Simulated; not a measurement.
# ReSbC3: a trial structure relaxed, part 2 of 4

Aim: relax a trial structure of ReSbC3 and see where it ends.

DFT PBE, scalar-relativistic, plane waves, PAW. The steps go on from the part before.

## (5) Relaxation on the finer mesh

The end of the coarse run is made exact in the group found at a tolerance of 0.06 Å and reduced to its primitive cell.

The input, input.yaml:

```yaml
crystal:
  lattice:
    - [4.5574884244, 0.0, 0.0]
    - [-2.2787442122, 3.946900753, 0.0]
    - [0.0, 0.0, 5.0810737383]
  atoms:
    - { symbol: Re, position: [0.0, 0.0, 0.0], spin: 2.62 }
    - { symbol: Sb, position: [0.0, 0.0, 0.5] }
    - { symbol: C, position: [0.5, 0.0, 0.5], spin: -0.17 }
    - { symbol: C, position: [0.0, 0.5, 0.5], spin: -0.17 }
    - { symbol: C, position: [0.5, 0.5, 0.5], spin: -0.17 }
basis:
  ecutwfc: 420
kpoints:
  mp_grid: { grid: [12, 12, 8] }
hamiltonian:
  xc: pbe
scf:
  occupations: { method: gaussian, width: 0.1 }
output:
  forces: true
  stress: true
  eigenvalues: true
  populations: true
  write_density: true
  write_potential: true
  elf: true
  volumetric_format: npy
magnetization:
  spin_polarized: true
relax:
  adjacent_minimum: "off"
  f_tol: 0.01
  max_steps: 80
  cell: { stress_tol: 0.05 }
```

Launch:

```sh
$ dft run input.yaml --threads 1 --pin off --max-ram 2048MiB --backend cpu --events-out ev --progress --plain --runs-dir out
```

Standard output:

```text
Warning: RAYON_NUM_THREADS=1 ignored (pool sized by the plan → 1); use --threads N
Engine: dft, aarch64-unknown-linux-gnu
Pseudopotentials: kind: paw
Pseudopotential: Re, paw, valence charge 15, recommended cutoff 420 eV (normal), Re.paw
Pseudopotential: Sb, paw, valence charge 15, recommended cutoff 420 eV (normal), Sb.paw
Pseudopotential: C, paw, valence charge 4, recommended cutoff 420 eV (normal), C.paw
Functional definition: PBE
  parameter kappa = 0.804
  parameter beta = 0.06672455060314922
  exchange = pbe_x(kappa = kappa, mu = beta*pi^2/3)
  correlation = pbe_c(beta = beta)
Crystal: 5 atoms, lattice volume = 91.398 Å³
Basis set: ecut = 420 eV, 1823 PW (Γ), exchange–correlation on 64×64×72 points (8 copies of the dense FFT grid, shifted against one another)
Bands: 28, of which v1, the nominal top of the filled ones, is band 21 counted from 1 (20 counted from 0)
Symmetry: 24 space group operations
Space group: P6/mmm (ITA 191), of the structure as read, at distance tolerance 4.5e-5 Å
Magnetic group: BNS 191.233 (UNI 1463), of the structure as read, at distance tolerance 4.5e-5 Å
k-points: 95 of 1152
Non-local potential: Re, projectors of the file, l = 0: 3, l = 1: 2, l = 2: 2, l = 3: 1
Non-local potential: Sb, projectors of the file, l = 0: 2, l = 1: 2, l = 2: 2, l = 3: 2
Non-local potential: C, projectors of the file, l = 0: 2, l = 1: 2, l = 2: 1
PAW form: soft (Blöchl's): semilocal exchange-correlation on the pseudo side does not see the compensation charge
PAW one-centre angular grid: Re, 590 points (default); XC on 64 Gauss nodes
PAW one-centre angular grid: Sb, 590 points (default); XC on 64 Gauss nodes
PAW one-centre angular grid: C, 110 points (default); XC on 64 Gauss nodes
Initial density: superposition of atomic densities (chi_scale 0.1, normalization cell, long waves kept (reshape's long-wave potential 0.05 eV rms))
Starting moments: Σ|m| = 3.13 μB on 4 of 5 sites
Initial wavefunctions: pseudopotential atomic-orbital guess
Functional: x = pbe(κ = 0.804, μ = 0.2195149727645171), c = pbe(β = 0.06672455060314922)
SCF iter   1: F=—  HF=-18083.605342 eV  |F-HF|=—  |Δ(HF+E_count)|=         —  Δρ=2.36e-2 (↑2.18e-2 ↓2.36e-2)  dr2=2.44e0  dr2_m=1.09e-1  M=2.269 μB ∫|m|=3.092 μB  β_m=0.30  ethr=3.10e-3  ⟨swp⟩=5.6  Hψ=21885  notcnv=0
Mixer restart at iter 1: flushing history
preconditioner: auto → Kerker (q_TF=auto, 2.397 Å⁻¹)  [metal: Δε(μ)=0.005 eV  Ē_g=6.763 eV  σ=0.100 eV  W_gap=0.03  n_scr=20 (ndim 8)  ℏωp=19.0 eV  f_vac=0.025  D(μ)=4.17/eV (n_scr^D=28)]
spin=Collinear: Kerker preconditioning applied to the charge; magnetization (m = ρ↑ − ρ↓) channel mixes plain (no charge-response kernel on spin).
SCF iter   2: F=—  HF=-18084.286674 eV  |F-HF|=—  |Δ(HF+E_count)|=   6.81e-1  Δρ=1.72e-2 (↑1.59e-2 ↓1.72e-2)  dr2=1.10e0  dr2_m=6.45e-2  M=2.302 μB ∫|m|=3.196 μB  β_m=0.63  ethr=3.10e-3  ⟨swp⟩=1.9  Hψ=7437  notcnv=0  defer=59
SCF iter   3: F=—  HF=-18084.990016 eV  |F-HF|=—  |Δ(HF+E_count)|=   7.03e-1  Δρ=7.73e-3 (↑3.58e-3 ↓7.73e-3)  dr2=1.75e-1  dr2_m=1.28e-2  M=2.396 μB ∫|m|=3.649 μB  β_m=0.81  ethr=2.61e-3  ⟨swp⟩=2.9  Hψ=9764  notcnv=0  defer=223
SCF iter   4: F=—  HF=-18085.074190 eV  |F-HF|=—  |Δ(HF+E_count)|=         —  Δρ=5.72e-3 (↑5.72e-3 ↓5.03e-3)  dr2=1.85e-2  dr2_m=2.17e-2  M=2.535 μB ∫|m|=4.149 μB  β_m=0.81  ethr=4.17e-4  ⟨swp⟩=2.5  Hψ=10033  notcnv=0  defer=206
Mixer restart at iter 4: flushing history
SCF iter   5: F=—  HF=-18085.078946 eV  |F-HF|=—  |Δ(HF+E_count)|=   4.76e-3  Δρ=2.30e-3 (↑2.25e-3 ↓2.30e-3)  dr2=6.30e-3  dr2_m=3.73e-3  M=2.554 μB ∫|m|=4.260 μB  β_m=0.91  ethr=4.41e-5  ⟨swp⟩=2.0  Hψ=7994  notcnv=0  defer=207
SCF iter   6: F=—  HF=-18085.081324 eV  |F-HF|=—  |Δ(HF+E_count)|=   2.38e-3  Δρ=7.48e-4 (↑5.26e-4 ↓7.48e-4)  dr2=1.85e-3  dr2_m=2.39e-4  M=2.566 μB ∫|m|=4.352 μB  β_m=0.95  ethr=1.50e-5  ⟨swp⟩=2.0  Hψ=7448  notcnv=0  defer=208
SCF iter   7: F=—  HF=-18085.081625 eV  |F-HF|=—  |Δ(HF+E_count)|=   3.01e-4  Δρ=2.94e-4 (↑1.40e-4 ↓2.94e-4)  dr2=2.08e-4  dr2_m=2.13e-5  M=2.570 μB ∫|m|=4.383 μB  β_m=0.98  ethr=4.40e-6  ⟨swp⟩=2.0  Hψ=7476  notcnv=0  defer=208
SCF iter   8: F=—  HF=-18085.081755 eV  |F-HF|=—  |Δ(HF+E_count)|=   1.30e-4  Δρ=1.65e-4 (↑9.11e-5 ↓1.65e-4)  dr2=6.14e-5  dr2_m=9.02e-6  M=2.570 μB ∫|m|=4.377 μB  β_m=0.99  ethr=4.95e-7  ⟨swp⟩=2.2  Hψ=7440  notcnv=0  defer=208
SCF iter   9: F=—  HF=-18085.081783 eV  |F-HF|=—  |Δ(HF+E_count)|=   2.82e-5  Δρ=5.82e-5 (↑3.67e-5 ↓5.82e-5)  dr2=1.98e-5  dr2_m=2.74e-7  M=2.571 μB ∫|m|=4.374 μB  β_m=0.99  ethr=1.46e-7  ⟨swp⟩=2.1  Hψ=7231  notcnv=0  defer=208
SCF iter  10: F=—  HF=-18085.081791 eV  |F-HF|=—  |Δ(HF+E_count)|=   8.23e-6  Δρ=1.39e-5 (↑1.17e-5 ↓1.39e-5)  dr2=4.29e-7  dr2_m=7.64e-8  M=2.572 μB ∫|m|=4.374 μB  β_m=1.00  ethr=4.72e-8  ⟨swp⟩=2.0  Hψ=6813  notcnv=0  defer=208
SCF iter  11: F=—  HF=-18085.081792 eV  |F-HF|=—  |Δ(HF+E_count)|=   7.67e-7  Δρ=5.18e-6 (↑4.11e-6 ↓5.18e-6)  dr2=7.33e-8  dr2_m=9.54e-9  M=2.572 μB ∫|m|=4.373 μB  β_m=1.00  ethr=1.02e-9  ⟨swp⟩=2.9  Hψ=10276  notcnv=0  defer=208
SCF iter  12: F=—  HF=-18085.081792 eV  |F-HF|=—  |Δ(HF+E_count)|=   3.62e-8  Δρ=8.20e-7 (↑6.88e-7 ↓8.20e-7)  dr2=1.40e-9  dr2_m=1.24e-10  M=2.572 μB ∫|m|=4.373 μB  β_m=1.00  ethr=1.75e-10  ⟨swp⟩=2.3  Hψ=8245  notcnv=0  defer=208
SCF iter  13: F=-18085.081792 eV  HF=-18085.081792 eV  |F-HF|=8.73e-11  |Δ(HF+E_count)|=   2.71e-9  Δρ=3.66e-7 (↑3.00e-7 ↓3.66e-7)  dr2=6.17e-10  dr2_m=1.22e-11  M=2.572 μB ∫|m|=4.373 μB  ethr=3.33e-12  ⟨swp⟩=9.6  Hψ=31313  notcnv=0
the search or the solves at the SCF's close seem to have found levels that the self-consistency loop had missed (the run counts 3). By its estimate they hold under 1e-12 electrons; where the run keeps them, the occupations were computed again with them
SCF 1 converged in 13 iterations: F = -18085.081792 eV  dr2 = 6.17e-10
relax step   1: F+E_penalty+E_count = -18085.08179178 eV  Δ(F+E_penalty+E_count) = +0.000e0 eV  max|allowed force component| = 8.152e-31 eV/Å  Δτ_max = 0.0000 Å  P = +4.105 GPa  Ω = 91.398 Å³  (13 SCF iters, dr2 threshold 1.00e-7 eV, accepted)
[... from here on, the SCF cycles and remarks between the steps are left out ...]
relax step   2: F+E_penalty+E_count = -18085.17219549 eV  Δ(F+E_penalty+E_count) = -9.040e-2 eV  max|allowed force component| = 3.050e-30 eV/Å  Δτ_max = 0.0000 Å  P = -0.385 GPa  Ω = 97.467 Å³  energy of the carried Pulay correction = -7.107e-3 eV  (10 SCF iters, dr2 threshold 5.00e-7 eV, accepted)
relax step   3: F+E_penalty+E_count = -18085.17385093 eV  Δ(F+E_penalty+E_count) = -1.655e-3 eV  max|allowed force component| = 1.670e-30 eV/Å  Δτ_max = 0.0000 Å  P = -0.142 GPa  Ω = 97.171 Å³  energy of the carried Pulay correction = -6.740e-3 eV  (7 SCF iters, dr2 threshold 5.00e-7 eV, accepted)
relax step   4: F+E_penalty+E_count = -18085.17435772 eV  Δ(F+E_penalty+E_count) = -5.068e-4 eV  max|allowed force component| = 8.365e-31 eV/Å  Δτ_max = 0.0000 Å  P = +0.008 GPa  Ω = 97.005 Å³  energy of the carried Pulay correction = -6.526e-3 eV  (7 SCF iters, dr2 threshold 1.82e-7 eV, accepted)
relax step   5: F+E_penalty+E_count = -18085.18329402 eV  Δ(F+E_penalty+E_count) = -8.936e-3 eV  max|allowed force component| = 1.183e-30 eV/Å  Δτ_max = 0.0000 Å  P = +0.097 GPa  Ω = 97.005 Å³  stress off target by 1.74e-1 GPa  SCF on the basis re-selected at this cell (its energy is not comparable with the rows above)  (11 SCF iters)
relax step   6: F+E_penalty+E_count = -18085.18321940 eV  Δ(F+E_penalty+E_count) = +7.462e-5 eV  max|allowed force component| = 3.681e-30 eV/Å  Δτ_max = 0.0000 Å  P = +0.017 GPa  Ω = 97.137 Å³  energy of the carried Pulay correction = -1.471e-4 eV  (7 SCF iters, dr2 threshold 7.53e-8 eV, accepted)
relax step   7: F+E_penalty+E_count = -18085.18337691 eV  Δ(F+E_penalty+E_count) = -1.575e-4 eV  max|allowed force component| = 5.522e-30 eV/Å  Δτ_max = 0.0000 Å  P = +0.017 GPa  Ω = 97.137 Å³  stress off target by 2.61e-2 GPa  SCF on the basis re-selected at this cell (its energy is not comparable with the rows above)  (7 SCF iters)
basis re-selected at this cell: Δ(F+E_penalty+E_count) = -1.575e-4 eV, ΔP = +0.001 GPa vs the last step (what re-selecting the basis moved, of the pressure what is left beyond the Pulay correction that the steps carried, after the strain that the cell walked since its last selection, with what the two solves' SCF thresholds leave and, on support functions, any second-order correction that the steps lacked; it is no measure of the basis error at this ecutwfc). This SCF's stress stands 2.61e-2 GPa from its target on what of the cell is left free (relax.cell.stress_tol is 5.00e-2 GPa) and its largest allowed force component is 5.52e-30 eV/Å (relax.f_tol is 1.00e-2 eV/Å): within both
SCF converged after 7 iterations
Magnetization: 3.6514 μB (22.8257 up, 19.1743 down)
Absolute magnetization: 4.4566 μB (∫|ρ↑−ρ↓|, with the PAW one-centre terms)
Spin contamination: 0.4472 ħ² per cell (⟨S²⟩ above its minimum at these occupations)
Per-site moments (μB) at R_I (Å): [(2.880158786422121, 1.1031306029269692), (-0.024210993957245745, 0.9445043039864419), (-0.08460086987401703, 0.944504303986442), (-0.08460086987401733, 0.9445043039864419), (-0.08460086987401721, 0.9445043039864419)]
Free energy (F): -18085.183377 eV
Harris-Foulkes:  -18085.183377 eV  (|F-HF|=1.46e-11)
Internal energy: -18085.161303 eV  (E = F + TS)
E sigma→0 (E₀):  -18085.172340 eV
Entropy (-TS):   -0.022074 eV (-4.415 meV/atom)
Fermi energy:    7.507680 eV
--- Per-component energies (eV) ---
  E_band       = -505.459095
  E_kinetic    = 974.604622
  E_local      = -3974.404726  (includes V_loc(G=0)·N_el)
  E_nonlocal   = 508.647138
  E_hartree    = 1603.127268
  E_xc         = -672.752417
  E_vxc        = -560.890848  (∫ρ·V_xc dr)
  E_paw        = -13532.899660  (= ΣΔE_a)
  E_vpaw       = -659.669822  (= ΣTr[D̂ρ^β])
  E_aug_tail   = -0.000075  (compensation charges beyond the density's cutoff)
  E_ewald      = -2991.483452
  E_smearing   = -0.022074  (= −TS)
  E_closure    = -0.000000  (closes the sum)
  Σ components = -18085.183377   (vs F -18085.183377, Δ=0.00e0)
--- Forces (eV/Å), atoms counted from 1 ---
  atom   1  Re     0.00000000     0.00000000     0.00000000
  atom   2  Sb     0.00000000    -0.00000000     0.00000000
  atom   3  C      0.00000000     0.00000000     0.00000000
  atom   4  C     -0.00000000    -0.00000000     0.00000000
  atom   5  C      0.00000000    -0.00000000     0.00000000
  max |Σ_I F_I| component: 1.45e-29 eV/Å
--- Stress (GPa, compression-positive) ---
        0.012927      -0.000000       0.000000
       -0.000000       0.012927       0.000000
        0.000000       0.000000       0.026126
  P = ⅓ Tr σ = 0.0173 GPa (0.173 kbar)
--- Band table (eV; the first three rows and the last of 190) ---
  k-point 0 ↑: bands = ["-73.1260", "-35.3350", "-35.3350", "-35.1074", "-21.7917", "-21.7917", "-21.7250", "-21.6659", "-21.6659", "-7.1292", "0.3130", "0.3130", "1.1586", "1.1586", "1.5506", "2.5156", "2.9064", "4.7061", "5.6175", "5.6175", "5.7412", "5.7412", "8.4456", "8.5286", "8.5286", "9.3985", "10.1832", "12.6961"]
[... 3 lines left out ...]
--- Relaxed structure (5 steps of the walk, 5 accepted, 2 SCFs on fresh bases) ---
  F+E_penalty+E_count = -18085.18337691 eV   max|allowed force component| = 5.522e-30 eV/Å   (the final SCF, on the basis selected at the relaxed cell)
  cell:  # Å, volume = 97.1368 Å³
    - [4.579414807206993, 0.0, 0.0]
    - [-2.2897074036034963, 3.965889557507873, 0.0]
    - [0.0, 0.0, 5.348512014191367]
  atoms:
    - { symbol: Re, position: [1.7624398143231064e-35, -1.6151366932565755e-35, 0.0] }
    - { symbol: Sb, position: [-2.735329991043445e-35, -2.522119755090721e-35, 0.49999999999999994] }
    - { symbol: C, position: [0.49999999999999994, 2.0413869640852842e-35, 0.49999999999999994] }
    - { symbol: C, position: [-2.7755575615628914e-17, 0.4999999999999999, 0.49999999999999994] }
    - { symbol: C, position: [0.4999999999999999, 0.4999999999999999, 0.49999999999999994] }
--- Löwdin populations: 5 sites ---
  site symbol       q [e]    m [muB]
     0     Re     14.5817     4.0670
     1     Sb     13.8723    -0.0346
     2      C      4.4339    -0.1326
     3      C      4.4339    -0.1326
     4      C      4.4339    -0.1326
  spilling = 0.005817 (of n_electrons = 42.000000)
```

Wall time 4.5 min (1 thread of Arm Neoverse V2, shared host); peak memory 0.65 GiB.

Step by step:

| step | E - E(step 1) (eV/cell) | largest force component (eV/Å) | pressure (GPa) | volume (Å³) |
| --- | --- | --- | --- | --- |
| 1 | 0.0000 | 0.0000 | 4.10 | 91.40 |
| 2 | -0.0904 | 0.0000 | -0.39 | 97.47 |
| 3 | -0.0921 | 0.0000 | -0.14 | 97.17 |
| 4 | -0.0926 | 0.0000 | 0.01 | 97.01 |
| 5 | -0.1015 | 0.0000 | 0.10 | 97.01 |
| 6 | -0.1014 | 0.0000 | 0.02 | 97.14 |
| 7 | -0.1016 | 0.0000 | 0.02 | 97.14 |

Step 1 is the start. Steps 5, 7 each repeat the geometry before them on a plane-wave basis chosen anew, so the energy can jump there without any move.

|  | before | after | change |
| --- | --- | --- | --- |
| a (Å) | 4.557 | 4.579 | +0.5 % |
| b (Å) | 4.557 | 4.579 | +0.5 % |
| c (Å) | 5.081 | 5.349 | +5.3 % |
| volume (Å³/atom) | 18.28 | 19.43 | +6.3 % |
| shortest distance (Å) | 2.279 | 2.290 | +0.5 % |
| space group (0.01 Å) | P6/mmm | P6/mmm | same |

Forces and stress were held to the start's 24 operations: a distortion of lower symmetry was not tested.

Site by site:

```csv
atom,moment in the atom's sphere (μB),Löwdin electrons
Re1,2.88,14.58
Sb2,-0.02,13.87
C3,-0.08,4.43
C4,-0.08,4.43
C5,-0.08,4.43
```

The Löwdin counts miss 0.24 of the 42 electrons, which the atomic orbitals do not span, so they are no charges.

Density in a lattice plane of the grid's cell (edges 4.58 and 5.35 Å, at 0.000 of the third edge), which holds Re and Sb and C.

Ten even steps from '0' (0.02 e/Å³) to '9' (21.95 e/Å³):
```
32210000000000000122
21100000000000000011
00000000000000000000
00000000000000000000
00000000000000000000
00000000000000000000
00000000000000000000
21000000000000000001
65200000000000000025
97300000000000000037
65200000000000000025
21000000000000000001
00000000000000000000
00000000000000000000
00000000000000000000
00000000000000000000
00000000000000000000
21100000000000000011
32210000000000000122
23210000000000000123
```
Columns run along the first of these edges and rows up along the second, over one cell in 20 and 20 even steps from the bottom left corner. Atoms in the plane (fractional): Re at (0.00, 0.00), Sb at (1.00, 0.50), C at (0.50, 0.50).

ELF in the same plane.

Ten even steps from ' ' (0.00) to '@' (0.84):
```
**##%%##++====--::..  ..::--====++##%%##
%%%%##++==----::..      ..::----==++##%%
**++==------::::..      ..::::------==++
====------::::..............::::------==
******++==::::..::======::..::::==++****
******++==--::--**##%%##**--::--==++****
----====----==**%%@@@@@@%%**==----====--
  ..::------**%%@@@@@@@@@@%%**------::..
    ..::--==##@@@@##++##@@@@##==--::..  
      ::--==##@@@@==..==@@@@##==--::    
    ..::--==##@@@@##++##@@@@##==--::..  
  ..::------**%%@@@@@@@@@@%%**------::..
----====----==**%%@@@@@@%%**==----====--
******++==--::--**##%%##**--::--==++****
******++==::::..::======::..::::==++****
====------::::..............::::------==
**++==------::::..      ..::::------==++
%%%%##++==----::..      ..::----==++##%%
**##%%##++====--::..  ..::--====++##%%##
--++%%##**====--::..  ..::--====**##%%++
```
Columns run along the first of these edges and rows up along the second, over one cell in 20 and 20 even steps from the bottom left corner. Atoms in the plane (fractional): Re at (0.00, 0.00), Sb at (1.00, 0.50), C at (0.50, 0.50).

Both are smooth fields of the valence electrons: close to the nuclei they are not physical.

Spin density (up less down) in a lattice plane of the grid's cell (edges 4.58 and 5.35 Å, at 0.000 of the third edge), which holds Re and Sb and C.

Values in e/Å³, 12 rows by 10 columns:
```
 0.47  0.65  0.34  0.09  0.02  0.01  0.02  0.09  0.34  0.65
 0.13  0.19  0.12  0.04  0.01  0.00  0.01  0.04  0.12  0.19
 0.01  0.02  0.02  0.01  0.00 -0.01  0.00  0.01  0.02  0.02
-0.02 -0.01  0.00 -0.01 -0.02 -0.03 -0.02 -0.01  0.00 -0.01
 0.00  0.00 -0.01 -0.01 -0.04 -0.10 -0.04 -0.01 -0.01  0.00
 0.00  0.00  0.00  0.00 -0.01 -0.07 -0.01  0.00  0.00  0.00
 0.00  0.00 -0.01 -0.01 -0.04 -0.10 -0.04 -0.01 -0.01  0.00
-0.02 -0.01  0.00 -0.01 -0.02 -0.03 -0.02 -0.01  0.00 -0.01
 0.01  0.02  0.02  0.01  0.00 -0.01  0.00  0.01  0.02  0.02
 0.13  0.19  0.12  0.04  0.01  0.00  0.01  0.04  0.12  0.19
 0.47  0.65  0.34  0.09  0.02  0.01  0.02  0.09  0.34  0.65
 0.66  0.62  0.46  0.11  0.03  0.01  0.03  0.11  0.46  0.62
```
Columns run along the first of these edges and rows up along the second, over one cell in 10 and 12 even steps from the bottom left corner. Atoms in the plane (fractional): Re at (0.00, 0.00), Sb at (1.00, 0.50), C at (0.50, 0.50).

Outside the cores ELF peaks at 0.85 beside C, off the lines to its neighbours, 0.8 Å from C; 0.84 in the shell around C, 0.6 Å from C; 0.59 on the Sb–Re line, 1.3 Å from Sb.

(Part 2 of 4 ends here.)
